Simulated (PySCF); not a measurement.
# C4H8OSi2: a tour of settings

Aim: see how C4H8OSi2 (`[SiH3]OC1=CC=C[SiH2]1`) answers to the choice of functional, basis, grid and SCF options.

The runs use PySCF 2.14.0, with density-fitted response routines of our own; the level of theory stands in each step. All values are computed, except where a source is named. Atoms are numbered from 0 throughout.

## Step 1: The molecule as given

15 atoms, charge 0, multiplicity 1; geometry from: GFN2-xTB.

Bonds of the start (Å): Si0–O1 1.62, O1–C2 1.34, C2–C3 1.35, C3–C4 1.45, C4–C5 1.34, C5–Si6 1.88, Si6–C2 1.90, Si0–H7 1.47, Si0–H8 1.45, Si0–H9 1.47, C3–H10 1.08, C4–H11 1.08, C5–H12 1.08, Si6–H13 1.46, Si6–H14 1.46.

## Step 2: Shielding tensors: BLYP/pcSseg-1

Job settings and geometry (Å):

```
{"job": {"kind": "nmr", "xc": "BLYP", "basis": "pcSseg-1", "pop": false}, "charge": 0, "multiplicity": 1}
Si     2.610114     0.943033    -0.107010
O      1.551940    -0.075368     0.576406
C      0.233121    -0.276895     0.413788
C     -0.445320    -1.204498     1.114150
C     -1.860724    -1.291130     0.817232
C     -2.346243    -0.452096    -0.110751
Si    -0.956353     0.626776    -0.764363
H      2.227356     2.335618     0.140478
H      3.813911     0.536280     0.600512
H      2.680707     0.728414    -1.554621
H      0.006798    -1.851227     1.850891
H     -2.464073    -2.016411     1.345470
H     -3.385276    -0.448121    -0.393935
H     -1.067383     2.049073    -0.437735
H     -0.602989     0.404543    -2.167114
```

Level: GIAO BLYP/pcSseg-1 NMR shielding, non-relativistic, gas phase.

The run is started by

```bash
$ OMP_NUM_THREADS=1 python probes_run.py task.json out
```

The driver reads the jobs from task.json and runs them one after another.

What it wrote:

```text
coarse grid: 13640 points
cycle   1  E = -811.0484964163  dE =  8.646e-01  |g| = 8.911e-01  |ddm| = 3.769e+00
cycle   2  E = -810.4930951422  dE =  5.554e-01  |g| = 1.827e+00  |ddm| = 2.841e+00
cycle   3  E = -811.1986848190  dE = -7.056e-01  |g| = 2.538e-01  |ddm| = 2.378e+00
cycle   4  E = -811.2022195339  dE = -3.535e-03  |g| = 1.957e-01  |ddm| = 3.899e-01
cycle   5  E = -811.2115705360  dE = -9.351e-03  |g| = 7.414e-02  |ddm| = 2.671e-01
cycle   6  E = -811.2130640378  dE = -1.494e-03  |g| = 2.209e-02  |ddm| = 8.847e-02
cycle   7  E = -811.2131985618  dE = -1.345e-04  |g| = 6.088e-03  |ddm| = 2.997e-02
cycle   8  E = -811.2132076924  dE = -9.131e-06  |g| = 2.837e-03  |ddm| = 8.213e-03
final grid: 122872 points
cycle   9  E = -811.2861502960  dE = -4.858e-06  |g| = 1.228e-02  |ddm| = 2.589e-02
cycle  10  E = -811.2859648159  dE =  1.855e-04  |g| = 2.986e-02  |ddm| = 3.628e-02
cycle  11  E = -811.2861777697  dE = -2.130e-04  |g| = 5.298e-03  |ddm| = 2.927e-02
cycle  12  E = -811.2861858545  dE = -8.085e-06  |g| = 1.111e-03  |ddm| = 6.093e-03
cycle  13  E = -811.2861861119  dE = -2.573e-07  |g| = 3.726e-04  |ddm| = 1.091e-03
cycle  14  E = -811.2861861499  dE = -3.805e-08  |g| = 1.305e-04  |ddm| = 5.286e-04
cycle  15  E = -811.2861861538  dE = -3.914e-09  |g| = 4.085e-05  |ddm| = 1.369e-04
cycle  16  E = -811.2861861542  dE = -3.411e-10  |g| = 7.932e-06  |ddm| = 4.296e-05
converged SCF energy = -811.2861861542

GIAO shielding tensors (ppm)
atom      isotropic    diamagn.    paramagn.     s11        s22        s33       span
  0 Si     369.517     880.382    -510.865    321.077    333.973    453.501    132.423
  1 O      205.586     395.729    -190.142     55.008    213.929    347.823    292.815
  2 C        4.707     257.163    -252.457    -75.836     11.702     78.254    154.090
  3 C       47.679     253.004    -205.325    -48.536     68.276    123.296    171.831
  4 C       21.899     252.302    -230.403    -92.201     22.894    135.004    227.205
  5 C       63.837     259.477    -195.640    -30.201     67.603    154.110    184.312
  6 Si     397.232     883.112    -485.880    355.276    389.233    447.187     91.912
  7 H       26.700      29.844      -3.144     23.884     25.236     30.979      7.094
  8 H       26.790      29.098      -2.308     23.047     25.595     31.728      8.681
  9 H       26.701      29.931      -3.231     23.886     25.240     30.976      7.090
 10 H       25.570      32.622      -7.052     22.807     24.944     28.959      6.152
 11 H       24.701      29.905      -5.204     22.777     24.093     27.233      4.456
 12 H       26.651      29.948      -3.298     25.795     26.533     27.624      1.829
 13 H       27.262      30.325      -3.063     24.035     25.792     31.960      7.925
 14 H       27.262      30.396      -3.134     24.035     25.792     31.959      7.924
```

Wall time 30 s (1 thread of Intel Xeon Platinum 8488C, shared host); peak memory 0.69 GiB.

The references, computed at this level on geometries of the same kind, shield at (ppm): ¹H TMS 31.80, ¹³C TMS 178.1, ²⁹Si TMS 319.0, ¹⁷O H2O 335.6. Their shielding less the atom's gives the shift. The references are single molecules in the gas phase, so shifts against H2O, NH3, PH3, H3PO4 or CFCl3 are not on the usual liquid scales and can be off by tens of ppm. Atoms listed in one row are averaged.

```
     atoms                                                  environment  σ (ppm)  δ (ppm)
        C2                                 alkene carbon bearing oxygen      4.7    173.3
        C4                                                    alkene CH     21.9    156.2
        C3                β carbon of an enol-ether or enamine type C=C     47.7    130.4
        C5                                                    alkene CH     63.8    114.2
       H11                                     hydrogen on an alkene CH    24.70     7.10
       H10  hydrogen on a β carbon of an enol-ether or enamine type C=C    25.57     6.23
       H12                                     hydrogen on an alkene CH    26.65     5.15
H7, H8, H9                            hydrogen on a silicon bonded to O    26.73     5.07
  H13, H14    hydrogen on a silicon bonded to 2 C, in a 5-membered ring    27.26     4.54
       Si0                                     silicon bonded to O, 3 H    369.5    -50.5
       Si6             silicon bonded to 2 C, 2 H, in a 5-membered ring    397.2    -78.3
        O1                                       oxygen bonded to C, Si    205.6    130.0
```

Ring of atoms C2, C3, C4, C5, Si6: NICS(0) 0.9, NICS(1) -0.7, NICS(1)zz 4.2 ppm (means of both faces).

## Step 3: NMR shieldings: PBE0/pcseg-1

The job, as its differences from that of step 2:

```diff
@@ -1,2 +1,2 @@
-{"job": {"kind": "nmr", "xc": "BLYP", "basis": "pcSseg-1", "pop": false}, "charge": 0, "multiplicity": 1}
+{"job": {"kind": "nmr", "xc": "PBE0", "basis": "pcseg-1", "pop": true, "grid": 4}, "charge": 0, "multiplicity": 1}
 Si     2.610114     0.943033    -0.107010
```

With the program's defaults for keys left out, this is: GIAO PBE0/pcseg-1 NMR shielding, non-relativistic, gas phase.

What it wrote:

```text
coarse grid: 13640 points
cycle   1  E = -810.6990486228  dE =  9.953e-01  |g| = 5.882e-01  |ddm| = 4.127e+00
cycle   2  E = -810.6257078785  dE =  7.334e-02  |g| = 8.467e-01  |ddm| = 1.368e+00
cycle   3  E = -810.7721149048  dE = -1.464e-01  |g| = 8.164e-02  |ddm| = 8.540e-01
cycle   4  E = -810.7729217454  dE = -8.068e-04  |g| = 4.787e-02  |ddm| = 1.229e-01
cycle   5  E = -810.7734928072  dE = -5.711e-04  |g| = 1.447e-02  |ddm| = 6.533e-02
cycle   6  E = -810.7735459305  dE = -5.312e-05  |g| = 3.408e-03  |ddm| = 1.763e-02
cycle   7  E = -810.7735489983  dE = -3.068e-06  |g| = 2.993e-04  |ddm| = 3.983e-03
final grid: 326192 points
cycle   8  E = -810.8242418428  dE = -1.076e-05  |g| = 8.466e-03  |ddm| = 2.156e-02
cycle   9  E = -810.8242178268  dE =  2.402e-05  |g| = 1.369e-02  |ddm| = 1.946e-02
cycle  10  E = -810.8242571123  dE = -3.929e-05  |g| = 1.510e-03  |ddm| = 1.323e-02
cycle  11  E = -810.8242576918  dE = -5.795e-07  |g| = 2.599e-04  |ddm| = 1.765e-03
cycle  12  E = -810.8242577065  dE = -1.470e-08  |g| = 9.276e-05  |ddm| = 3.139e-04
cycle  13  E = -810.8242577086  dE = -2.104e-09  |g| = 2.543e-05  |ddm| = 1.240e-04
cycle  14  E = -810.8242577088  dE = -1.860e-10  |g| = 6.370e-06  |ddm| = 4.228e-05
converged SCF energy = -810.8242577088

GIAO shielding tensors (ppm)
atom      isotropic    diamagn.    paramagn.     s11        s22        s33       span
  0 Si     381.440     880.776    -499.336    335.094    348.243    460.982    125.888
  1 O      236.353     393.643    -157.290    105.344    239.336    364.380    259.036
  2 C       23.342     252.901    -229.559    -65.789     33.544    102.271    168.060
  3 C       66.607     253.839    -187.232    -30.990     86.705    144.107    175.098
  4 C       40.410     253.826    -213.416    -75.385     39.555    157.059    232.444
  5 C       81.052     259.508    -178.456    -15.637     84.560    174.232    189.869
  6 Si     409.075     882.905    -473.831    368.489    402.365    456.370     87.881
  7 H       26.769      29.544      -2.775     23.739     25.321     31.245      7.506
  8 H       26.774      29.194      -2.421     22.857     25.464     32.000      9.143
  9 H       26.770      29.612      -2.842     23.740     25.326     31.243      7.503
 10 H       25.517      32.103      -6.586     22.677     24.393     29.481      6.804
 11 H       24.622      29.643      -5.021     22.606     23.771     27.489      4.883
 12 H       26.422      29.914      -3.492     25.310     26.224     27.733      2.423
 13 H       27.296      30.084      -2.788     23.837     25.767     32.283      8.447
 14 H       27.295      30.150      -2.855     23.837     25.767     32.283      8.446
```

Run time: 35 s. Hardware: 1 thread of Intel Xeon Platinum 8488C, shared host; peak memory 0.77 GiB.

In short: δ C2 173.6, C4 156.5, C3 130.4, C5 115.9, H11 7.25, H10 6.36 ppm.

## Step 4: Indirect couplings: PW91/pcseg-1

The job, as its differences from that of step 3:

```diff
@@ -1,2 +1,2 @@
-{"job": {"kind": "nmr", "xc": "PBE0", "basis": "pcseg-1", "pop": true, "grid": 4}, "charge": 0, "multiplicity": 1}
+{"job": {"kind": "j", "xc": "PW91", "basis": "pcseg-1"}, "charge": 0, "multiplicity": 1}
 Si     2.610114     0.943033    -0.107010
```

With the program's defaults for keys left out, this is: PW91/pcseg-1 indirect spin-spin coupling, non-relativistic, gas phase.

What it wrote:

```text
coarse grid: 13640 points
cycle   1  E = -811.0300711885  dE =  8.687e-01  |g| = 7.473e-01  |ddm| = 4.255e+00
cycle   2  E = -810.6457689711  dE =  3.843e-01  |g| = 1.511e+00  |ddm| = 2.550e+00
cycle   3  E = -811.1512793601  dE = -5.055e-01  |g| = 1.720e-01  |ddm| = 1.971e+00
cycle   4  E = -811.1534368422  dE = -2.157e-03  |g| = 1.283e-01  |ddm| = 2.982e-01
cycle   5  E = -811.1572122604  dE = -3.775e-03  |g| = 5.399e-02  |ddm| = 2.127e-01
cycle   6  E = -811.1580469784  dE = -8.347e-04  |g| = 1.464e-02  |ddm| = 7.618e-02
cycle   7  E = -811.1581070580  dE = -6.008e-05  |g| = 4.446e-03  |ddm| = 2.302e-02
cycle   8  E = -811.1581124106  dE = -5.353e-06  |g| = 1.714e-03  |ddm| = 6.736e-03
final grid: 122872 points
cycle   9  E = -811.2266703370  dE = -2.259e-06  |g| = 1.208e-02  |ddm| = 3.048e-02
cycle  10  E = -811.2265044802  dE =  1.659e-04  |g| = 2.901e-02  |ddm| = 4.015e-02
cycle  11  E = -811.2266949502  dE = -1.905e-04  |g| = 5.422e-03  |ddm| = 3.386e-02
cycle  12  E = -811.2267037525  dE = -8.802e-06  |g| = 7.533e-04  |ddm| = 6.833e-03
cycle  13  E = -811.2267038692  dE = -1.167e-07  |g| = 2.630e-04  |ddm| = 9.233e-04
cycle  14  E = -811.2267038900  dE = -2.080e-08  |g| = 6.354e-05  |ddm| = 4.542e-04
cycle  15  E = -811.2267038909  dE = -9.404e-10  |g| = 3.769e-05  |ddm| = 1.166e-04
cycle  16  E = -811.2267038913  dE = -3.688e-10  |g| = 5.790e-06  |ddm| = 4.147e-05
converged SCF energy = -811.2267038913

Indirect spin-spin couplings (Hz)
  i      j    bonds     total        FC       PSO       DSO        SD
  0 Si   1 O    1    -16.082   -11.463    -4.962     0.059     0.286
  0 Si   2 C    2     -0.701    -1.136     0.479     0.044    -0.088
  0 Si   3 C    3     -5.782    -5.243    -0.390     0.062    -0.211
  0 Si   4 C    4     -0.296    -0.292    -0.054     0.047     0.002
  0 Si   5 C    4     -0.263    -0.185    -0.073     0.043    -0.048
  0 Si   6 Si   3      2.849     2.897    -0.041     0.001    -0.008
  0 Si   7 H    1   -198.608  -198.740     1.156    -0.279    -0.745
  0 Si   8 H    1   -224.415  -224.633     1.271    -0.268    -0.785
  0 Si   9 H    1   -198.606  -198.737     1.156    -0.279    -0.746
  0 Si  10 H    4      0.591     0.606    -0.144     0.206    -0.077
  0 Si  11 H    5     -0.595    -0.679    -0.097     0.201    -0.020
  0 Si  12 H    5     -0.257    -0.344    -0.101     0.190    -0.003
  1 O    2 C    1     11.675     7.938     3.924    -0.186         -
  1 O    3 C    2     -8.372    -9.935     1.569    -0.006         -
  1 O    4 C    3     -3.785    -3.712    -0.105     0.032         -
  1 O    5 C    3     -0.629    -0.743     0.081     0.033         -
  1 O    6 Si   2     -0.261    -0.567    -0.171    -0.001     0.478
  1 O    7 H    2     -2.342    -2.453    -0.045     0.156         -
  1 O    8 H    2    -14.573   -14.596     0.001     0.021         -
  1 O    9 H    2     -2.328    -2.439    -0.045     0.156         -
  1 O   10 H    3     -2.085    -2.484     0.463    -0.064         -
  1 O   11 H    4     -0.773    -0.854    -0.075     0.156         -
  1 O   12 H    4      0.432     0.423    -0.170     0.179         -
  1 O   13 H    3     -0.059    -0.038    -0.062     0.040         -
  1 O   14 H    3     -0.059    -0.038    -0.062     0.040         -
  2 C    3 C    1     90.664    98.567    -8.206     0.302         -
  2 C    4 C    2      8.354     8.198     0.114     0.043         -
  2 C    5 C    2     12.668    12.578     0.035     0.055         -
  2 C    6 Si   1    -67.723   -67.499     0.985    -0.151    -1.058
  2 C    7 H    3     -0.135    -0.039    -0.048    -0.048         -
  2 C    8 H    3      6.637     6.991     0.083    -0.436         -
  2 C    9 H    3     -0.126    -0.030    -0.048    -0.048         -
  2 C   10 H    2     -4.207    -2.767    -1.175    -0.265         -
  2 C   11 H    3      8.357     8.518     0.248    -0.409         -
  2 C   12 H    3      2.317     2.346     0.331    -0.360         -
  2 C   13 H    2      2.503     2.631    -0.097    -0.031         -
  2 C   14 H    2      2.499     2.627    -0.098    -0.030         -
  3 C    4 C    1     70.100    72.428    -2.582     0.254         -
  3 C    5 C    2     -0.539    -0.657     0.119    -0.002         -
  3 C    6 Si   2    -20.873   -21.141     0.280    -0.004    -0.008
  3 C    7 H    4      0.604     0.687     0.144    -0.226         -
  3 C    8 H    4     -0.438    -0.313     0.088    -0.214         -
  3 C    9 H    4      0.602     0.684     0.144    -0.226         -
  3 C   10 H    1    154.677   153.529     0.131     1.016         -
  3 C   11 H    2      4.256     4.740    -0.259    -0.225         -
  3 C   12 H    3      8.957     9.209     0.229    -0.481         -
  3 C   13 H    3      2.071     2.327     0.048    -0.304         -
  3 C   14 H    3      2.068     2.324     0.048    -0.304         -
  4 C    5 C    1     75.333    84.171    -9.046     0.209         -
  4 C    6 Si   2     -4.853    -4.912     0.053     0.001     0.005
  4 C    7 H    5     -0.440    -0.336     0.074    -0.177         -
  4 C    9 H    5     -0.439    -0.335     0.074    -0.178         -
  4 C   10 H    2      2.142     2.658    -0.263    -0.253         -
  4 C   11 H    1    154.708   154.019    -0.206     0.895         -
  4 C   12 H    2     -3.588    -1.778    -1.391    -0.419         -
  4 C   13 H    3      4.017     4.306     0.032    -0.321         -
  4 C   14 H    3      4.020     4.310     0.032    -0.321         -
  5 C    6 Si   1    -73.781   -74.461     1.822    -0.106    -1.036
  5 C    7 H    5      0.338     0.463     0.028    -0.154         -
  5 C    8 H    5     -0.352    -0.220     0.115    -0.247         -
  5 C    9 H    5      0.339     0.464     0.028    -0.154         -
  5 C   10 H    3      7.501     7.693     0.311    -0.503         -
  5 C   11 H    2     -1.720    -0.119    -1.139    -0.462         -
  5 C   12 H    1    160.355   159.478     0.023     0.854         -
  5 C   13 H    2      1.813     2.049    -0.023    -0.213         -
  5 C   14 H    2      1.815     2.052    -0.023    -0.214         -
  6 Si   8 H    4      0.362     0.222    -0.088     0.233    -0.005
  6 Si  10 H    3     -7.374    -7.619    -0.143     0.333     0.055
  6 Si  11 H    3    -11.800   -12.007    -0.203     0.337     0.074
  6 Si  12 H    2    -10.403   -10.469     0.143     0.216    -0.293
  6 Si  13 H    1   -205.024  -205.166     1.098    -0.303    -0.653
  6 Si  14 H    1   -205.027  -205.169     1.098    -0.303    -0.653
  7 H    8 H    2      4.723     6.559     0.525    -2.360         -
  7 H    9 H    2      8.912    10.338     0.441    -1.867         -
  7 H   10 H    5     -0.697    -0.248     0.512    -0.961         -
  7 H   11 H    6     -0.308     0.060     0.468    -0.837         -
  7 H   12 H    6     -0.568    -0.215     0.364    -0.717         -
  7 H   13 H    5      0.909     0.179    -0.422     1.153         -
  8 H    9 H    2      4.728     6.564     0.525    -2.361         -
  8 H   11 H    6     -0.191     0.159     0.441    -0.792         -
  8 H   12 H    6     -0.462     0.028     0.470    -0.960         -
  8 H   13 H    5     -0.462     0.223     0.338    -1.023         -
  8 H   14 H    5     -0.461     0.224     0.337    -1.022         -
  9 H   10 H    5     -0.697    -0.247     0.513    -0.963         -
  9 H   11 H    6     -0.309     0.060     0.469    -0.838         -
  9 H   12 H    6     -0.567    -0.214     0.364    -0.717         -
  9 H   14 H    5      0.911     0.180    -0.423     1.154         -
 10 H   11 H    3      2.773     2.739     0.344    -0.310         -
 10 H   12 H    4      0.307     0.989     1.187    -1.868         -
 10 H   13 H    4     -0.503     0.241     0.766    -1.510         -
 10 H   14 H    4     -0.504     0.240     0.766    -1.510         -
 11 H   12 H    3      7.787     8.214     0.266    -0.693         -
 11 H   13 H    4     -1.099    -0.338     0.742    -1.502         -
 11 H   14 H    4     -1.101    -0.340     0.742    -1.503         -
 12 H   13 H    3     -0.790    -0.265     0.459    -0.984         -
 12 H   14 H    3     -0.786    -0.261     0.458    -0.984         -
 13 H   14 H    2      0.666     2.261     0.489    -2.084         -
```

It took 26 s on 1 thread of Intel Xeon Platinum 8488C, shared host.

This basis has no tight s functions, so the Fermi-contact terms are rough.

Couplings of 1 Hz or more over one to four bonds, nine at most for each number, with means over like pairs (isotopes 13C, 1H, 17O, 29Si):

```
   pair  bonds  J (Hz)  Fermi contact (Hz)  dihedral (°)
 Si0–H7      1  -207.2              -207.4             –
Si6–H13      1  -205.0              -205.2             –
 C5–H12      1   160.4               159.5             –
 C4–H11      1   154.7               154.0             –
 C3–H10      1   154.7               153.5             –
  C2–C3      1    90.7                98.6             –
  C4–C5      1    75.3                84.2             –
 C5–Si6      1   -73.8               -74.5             –
  C3–C4      1    70.1                72.4             –
 C3–Si6      2   -20.9               -21.1             –
  C2–C5      2    12.7                12.6             –
Si6–H12      2   -10.4               -10.5             –
  O1–C3      2    -8.4                -9.9             –
  C2–C4      2     8.4                 8.2             –
  O1–H7      2    -6.4                -6.5             –
  H7–H8      2     6.1                 7.8             –
 C4–Si6      2    -4.9                -4.9             –
 C3–H11      2     4.3                 4.7             –
Si6–H11      3   -11.8               -12.0           180
 C3–H12      3     9.0                 9.2           180
 C2–H11      3     8.4                 8.5          -180
H11–H12      3     7.8                 8.2             0
 C5–H10      3     7.5                 7.7           180
Si6–H10      3    -7.4                -7.6          -180
 Si0–C3      3    -5.8                -5.2          -180
 C4–H13      3     4.0                 4.3          -113
  O1–C4      3    -3.8                -3.7           180
H11–H13      4    -1.1                -0.3             –
```

Means hide unlike values in this fixed geometry: O1–H7 from -14.6 to -2.3 Hz; H7–H8 from 4.7 to 8.9 Hz. They hold only if the pairs exchange fast.

The spin-dipole term was solved for some atoms only; pairs without it lack that part.

The response was solved for the nuclei of C, H, Si alone, so couplings that need other nuclei can be missing.

Quadrupole couplings from the field gradients of the same density:

```
atom  isotope  eQq/h (MHz)     η
  O1      17O       -8.972  0.01
```

Shifts (BLYP/pcSseg-1, unscaled) and these couplings together give the proton spectrum at 300 MHz below.

¹H NMR δ 7.10 (ddt, J = 7.8, 2.8, 1.1 Hz, 1H), 6.23 (d, J = 2.8 Hz, 1H), 5.15 (d, J = 7.8 Hz, 1H), 5.07 (s, 3H), 4.54 (d, J = 1.1 Hz, 2H). The letters are first-order; like nuclei with unlike couplings give more lines.

(Continued in part 2 of 2.)
